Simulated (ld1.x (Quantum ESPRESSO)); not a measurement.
# An ultrasoft potential for fluorine, from input to tests

Do these settings give a usable potential? It is generated, then checked for transferability, scattering, ghosts and hardness.

Program: ld1.x (Quantum ESPRESSO) 7.5. Reference atom: PBE, scalar-relativistic, spherical and spin-unpolarised. All values are calculated.

## Step 1: The atom and the settings

Typed settings, in words:

```json
{"element": "fluorine (F, Z = 9)", "type": "ultrasoft", "frozen core": "[He]", "valence charge": "7", "reference configuration": "2s1.5 2p5.5", "partial waves": "2s (bound): rcut 0.72, rcutus 0.84 bohr; 2s channel at -0.2 Ry: rcut 0.72, rcutus 0.84 bohr; 2p (bound): rcut 1.02, rcutus 1.20 bohr; 2p channel at -0.4 Ry: rcut 1.02, rcutus 1.20 bohr", "local potential": "all-electron potential smoothed inside 0.72 bohr (lloc = -2)", "core correction": "Bessel-smoothed model core inside 0.60 bohr", "augmentation charge": "PSQ, inside the norm-conserving radii"}
```

## Step 2: Generation

F.in

```
 &input
   title='F', zed=9., rel=1, dft='PBE', iswitch=3,
   config='[He] 2s1.5 2p5.5',
   nld=2, rlderiv=1.30, eminld=-4.0, emaxld=5.0, deld=0.02
 /
 &inputp
   pseudotype=3, tm=.true., lloc=-2, rcloc=0.72,
   nlcc=.true., new_core_ps=.true., rcore=0.60,
   which_augfun='PSQ', rmatch_augfun_nc=.true.,
   file_pseudopw='F.UPF', file_wfcaegen='ae.wfc', file_wfcncgen='nc.wfc', file_beta='beta', file_chi='chi', file_wfcusgen='us.wfc'
 /
4
2S  1  0   1.50   0.00  0.72  0.84  0.0
2S  1  0   0.00  -0.20  0.72  0.84  0.0
2P  2  1   5.50   0.00  1.02  1.20  0.0
2P  2  1   0.00  -0.40  1.02  1.20  0.0
 &test
   configts(1)='2s1.5 2p5.5'
 /
```

Command:

```console
ld1.x < F.in > F.out
```

What the program wrote to F.out (without the banner and most projector matrices):

```text
     Program LD1 v.7.5
     --------------------------- All-electron run ----------------------------

     F
     scalar relativistic calculation

     atomic number is  9.00
     dft =PBE   lsd =0 sic =0 latt =0  beta=0.20 tr2=1.0E-14
     Exchange-correlation= PBE
                           (   1   4   3   4   0   0   0)
     mesh =1105 r(mesh) =  99.76081 a.u. xmin = -7.00 dx = 0.01250
     1 Ry =  13.60569312 eV, c = 137.03599908

     n l     nl                  e(Ry)          e(Ha)          e(eV)
     1 0     1S 1( 2.00)       -48.7805       -24.3902      -663.6924
     2 0     2S 1( 1.50)        -2.2154        -1.1077       -30.1423
     2 1     2P 1( 5.50)        -0.8327        -0.4163       -11.3289

     final scf error:  6.8E-15 reached in  29 iterations

     Etot =    -198.798408 Ry,     -99.399204 Ha,   -2704.790129 eV

     Ekin =     198.629954 Ry,      99.314977 Ha,    2702.498196 eV
     Encl =    -476.236481 Ry,    -238.118240 Ha,   -6479.527414 eV
     Eh   =      99.157259 Ry,      49.578629 Ha,    1349.103235 eV
     Exc  =     -20.349139 Ry,     -10.174570 Ha,    -276.864145 eV

     normalization and overlap integrals

     s(1S/1S) =  1.000000  <r> =   0.1763  <r2> =    0.0420  r(max) =   0.1139
     s(2S/2S) =  1.000000  <r> =   1.0029  <r2> =    1.2262  r(max) =   0.7617
     s(2P/2P) =  1.000000  <r> =   1.1024  <r2> =    1.6282  r(max) =   0.7066

     ------------------------ End of All-electron run ------------------------

     --------------------- Generating US pseudopotential ---------------------

      Generating local potential from pseudized AE potential:
      Matching radius rcloc =   0.7200
      Enforcing V''(0)=0 (lloc=-2)

      Local pseudo, rcloc= 0.725 Estimated cut-off energy=    57.14 Ry

      Computing core charge for nlcc:

       r > 0.60 : true rho core
      Core charge pseudized with two Bessel functions
      Integrated core pseudo-charge :   0.23
      Wfc-us  2S rcutus= 0.842  Estimated cut-off energy=    64.01 Ry
      Wfc-us  2S rcutus= 0.842  Estimated cut-off energy=    68.25 Ry
      Wfc-us  2P rcutus= 1.195  Estimated cut-off energy=    54.70 Ry
      Wfc-us  2P rcutus= 1.195  Estimated cut-off energy=    56.64 Ry

     Q pseudized with Bessel functions
     Expected ecutrho=     374.1880 due to l1=  0   l2=  1

     ------------------- End of pseudopotential generation -------------------

     [... the all-electron block is printed once more ...]


     Computing logarithmic derivative in   1.29569
     Computing logarithmic derivative in   1.29569
     Computing the partial wave expansion
     R is outside the sphere for l=    0 j= 0.00
     R is outside the sphere for l=    0 j= 0.00
     R is outside the sphere for l=    1 j= 0.00
     R is outside the sphere for l=    1 j= 0.00

     ---------------------- Testing the pseudopotential ----------------------

     F
     scalar relativistic calculation

     atomic number is  9.00   valence charge is  7.00
     dft =PBE   lsd =0 sic =0 latt =0  beta=0.20 tr2=1.0E-14
     mesh =1105 r(mesh) =  99.76081 xmin = -7.00 dx = 0.01250

     n l     nl             e AE (Ry)        e PS (Ry)    De AE-PS (Ry)
     1 0     2S   1( 1.50)       -2.21542       -2.21546        0.00004
     2 1     2P   1( 5.50)       -0.83266       -0.83266        0.00001

     eps = 9.6E-15  iter =  9

     Etot =    -198.798408 Ry,     -99.399204 Ha,   -2704.790129 eV
     Etotps =   -49.366265 Ry,     -24.683133 Ha,    -671.662256 eV

     Ekin =      24.409621 Ry,      12.204810 Ha,     332.109812 eV
     Encl =    -117.313224 Ry,     -58.656612 Ha,   -1596.127719 eV
     Ehrt =      43.687315 Ry,      21.843657 Ha,     594.396195 eV
     Ecxc =     -10.023123 Ry,      -5.011562 Ha,    -136.371536 eV
     (Ecc =      -0.336065 Ry,      -0.168032 Ha,      -4.572391 eV)
     Epseu=       9.873146 Ry,       4.936573 Ha,     134.330992 eV

     ---------------------- End of pseudopotential test ----------------------
```

Wall time 0.56 s (1 thread of Neoverse-V1, shared host). (Generation and the later configuration tests together.)

All-electron and pseudo partial waves u(r) = r·R(r), from the program's wave files:

```
r (bohr)    2s AE   2s PS   2p AE   2p PS
   0.060  -0.4148  0.1422  0.0592  0.0130
   0.120  -0.4232  0.2811  0.1841  0.0510
   0.180  -0.2506  0.4133  0.3270  0.1116
   0.240  -0.0139  0.5361  0.4639  0.1905
   0.300   0.2274  0.6472  0.5841  0.2827
   0.360   0.4449  0.7448  0.6837  0.3822
   0.420   0.6270  0.8279  0.7627  0.4831
   0.480   0.7710  0.8961  0.8223  0.5794
   0.540   0.8782  0.9494  0.8641  0.6661
   0.600   0.9525  0.9883  0.8905  0.7394
   0.660   0.9986  1.0134  0.9039  0.7966
   0.720   1.0214  1.0258  0.9066  0.8366
   0.780   1.0255  1.0260  0.9008  0.8596
   0.840   1.0148  1.0148  0.8882  0.8672
   0.900   0.9928  0.9928  0.8704  0.8618
   0.960   0.9624  0.9624  0.8487  0.8464
   1.020   0.9260  0.9260  0.8241  0.8241
   1.080   0.8855  0.8855  0.7975  0.7978
   1.140   0.8424  0.8424  0.7695  0.7696
   1.200   0.7980  0.7980  0.7407  0.7407
   1.260   0.7532  0.7532  0.7115  0.7115
   1.320   0.7086  0.7086  0.6823  0.6823
   1.380   0.6649  0.6649  0.6534  0.6534
   1.440   0.6224  0.6224  0.6249  0.6249
   1.500   0.5814  0.5814  0.5970  0.5970
   1.560   0.5422  0.5422  0.5698  0.5698
```

## Step 3: Testing the new file in other configurations

F.test.in

```
 &input
   title='F', zed=9., rel=1, dft='PBE', iswitch=2,
   config='[He] 2s1.5 2p5.5'
 /
 &test
   file_pseudo='F.UPF', nconf=8,
   configts(1)='2s1.5 2p5.5',
   configts(2)='2s2 2p5',
   configts(3)='2s2 2p4',
   configts(4)='2s2 2p3',
   configts(5)='2s2 2p2',
   configts(6)='2s2 2p5.3',
   configts(7)='2s2 2p4.5',
   configts(8)='2s1 2p6'
 /
```

Command:

```console
ld1.x < F.test.in > F.test.out
```

F.test.out, the pseudopotential blocks:

```text
     ---------------------- Testing the pseudopotential ----------------------

     F
     scalar relativistic calculation

     atomic number is  9.00   valence charge is  7.00
     dft =PBE   lsd =0 sic =0 latt =0  beta=0.20 tr2=1.0E-14
     mesh =1105 r(mesh) =  99.76081 xmin = -7.00 dx = 0.01250

     n l     nl             e AE (Ry)        e PS (Ry)    De AE-PS (Ry)
     1 0     2S   1( 1.50)       -2.21542       -2.21546        0.00004
     2 1     2P   1( 5.50)       -0.83266       -0.83266        0.00001

     eps = 5.5E-15  iter = 10

     Etot =    -198.798408 Ry,     -99.399204 Ha,   -2704.790129 eV
     Etotps =   -49.366265 Ry,     -24.683133 Ha,    -671.662256 eV

     Ekin =      24.409621 Ry,      12.204810 Ha,     332.109812 eV
     Encl =    -117.313223 Ry,     -58.656612 Ha,   -1596.127718 eV
     Ehrt =      43.687314 Ry,      21.843657 Ha,     594.396194 eV
     Ecxc =     -10.023123 Ry,      -5.011562 Ha,    -136.371536 eV
     (Ecc =      -0.336065 Ry,      -0.168032 Ha,      -4.572391 eV)
     Epseu=       9.873146 Ry,       4.936573 Ha,     134.330992 eV

     ---------------------- End of pseudopotential test ----------------------
```

7 tests gave no usable energy difference (2s2 2p5; 2s2 2p4; 2s2 2p3; 2s2 2p2; others); the test run stopped with "negative rho".

## Step 4: Scattering by logarithmic derivatives

Taken from the files of the generation run. The phase is arctan(r·u′/u) with u = r·R, unwrapped, with energies in Ry. A pole is an energy at which the radial function vanishes at the test radius. The pseudo phase is shifted by a multiple of π to meet the all-electron one at the reference energy. Levels narrower than the energy grid can be missing from the poles. The last column is the largest difference on the grid between −1 and +1 Ry.

| channel | radius (bohr) | reference (Ry) | poles AE | poles PS | window around the reference with phases within 0.05 rad (Ry) | largest difference near zero (rad) |
| --- | --- | --- | --- | --- | --- | --- |
| s | 1.30 | -2.22 | 0.39 | 0.39 | the whole range | 0.000 |
| p | 1.30 | -0.83 | 1.38 | 1.38 | the whole range | 0.000 |

Phases (rad) along the scan:

```
E (Ry)    p AE    p PS    s AE    s PS
 -4.00   1.088   1.088   0.680   0.680
 -3.52   1.029   1.029   0.378   0.378
 -3.04   0.945   0.945  -0.104  -0.104
 -2.56   0.815   0.815  -0.636  -0.636
 -2.08   0.594   0.594  -1.007  -1.007
 -1.60   0.195   0.194  -1.226  -1.226
 -1.12  -0.401  -0.402  -1.360  -1.360
 -0.64  -0.912  -0.912  -1.450  -1.450
 -0.16  -1.207  -1.207  -1.515  -1.515
  0.32  -1.376  -1.376  -1.564  -1.564
  0.80  -1.483  -1.483  -1.604  -1.604
  1.28  -1.558  -1.558  -1.638  -1.638
  1.76  -1.615  -1.615  -1.668  -1.668
  2.24  -1.662  -1.662  -1.695  -1.695
  2.72  -1.702  -1.703  -1.721  -1.721
  3.20  -1.739  -1.740  -1.746  -1.746
  3.68  -1.775  -1.776  -1.771  -1.771
  4.16  -1.811  -1.813  -1.796  -1.797
  4.64  -1.849  -1.852  -1.823  -1.824
```

## Step 5: Plane-wave convergence, by spherical Bessel functions

This step uses the generator's waves and projectors in a separate script. Basis: spherical Bessel functions vanishing at 20 bohr, q² up to the cutoff; potential fixed at the reference.

All-electron valence levels (Ry): 2s -2.2154, 2p -0.8327. The lowest levels of each channel (Ry) by cutoff; the last column sums, over occupied levels, occupation times the distance from the level at 400 Ry. A positive value at high cutoff is not a bound level.

```
cutoff (Ry)     s #1     p #1    d #1    f #1  Σ f·Δε (mRy)
          8  -1.9819  -0.0084  0.0803  0.1209        4883.7
         15  -2.1738  -0.0988  0.0803  0.1209        4099.0
         21  -2.2090  -0.2429  0.0802  0.1209        3253.5
         35  -2.2149  -0.7745  0.0802  0.1209         320.7
         45  -2.2150  -0.8277  0.0802  0.1209          28.1
         50  -2.2150  -0.8311  0.0802  0.1209           9.4
         60  -2.2151  -0.8322  0.0802  0.1209           3.1
         80  -2.2152  -0.8324  0.0802  0.1209           1.7
         90  -2.2153  -0.8325  0.0802  0.1209           0.9
        110  -2.2154  -0.8326  0.0802  0.1209           0.3
        400  -2.2154  -0.8327  0.0802  0.1209           0.0
```

The sum stays within 10 mRy from 50 Ry and within 1 mRy from 90 Ry. The sum leaves out empty levels, which can need more. Ghost test: no level below the all-electron spectrum of its channel (s, p, d, f tested).

## Step 6: Results

| quantity | value |
| --- | --- |
| cutoffs for 10 and 1 mRy, occupied levels | 50 Ry and 90 Ry |
| bound ghosts | none found |
| configuration tests | no usable energy difference |
| largest phase difference near zero energy, channels read | 0.000 rad |
| lowest eigenvalue of the overlap (Bessel basis) | 0.557 (s) |
| density cutoff estimated by the generator | 374 Ry |

**Reading.** The test run broke off, so later configurations gave nothing; no test gave an energy difference. The potential is of middling hardness: the looser tolerance needs 50 Ry. The slowest occupied level is 2p: taken alone it needs 55 Ry to come within 1 mRy, against 30 Ry for 2s. No bound ghost shows below the valence levels. Near zero energy the phases of the channels with partial waves agree within 0.001 rad. These are tests on the free atom; a crystal test is still owed.
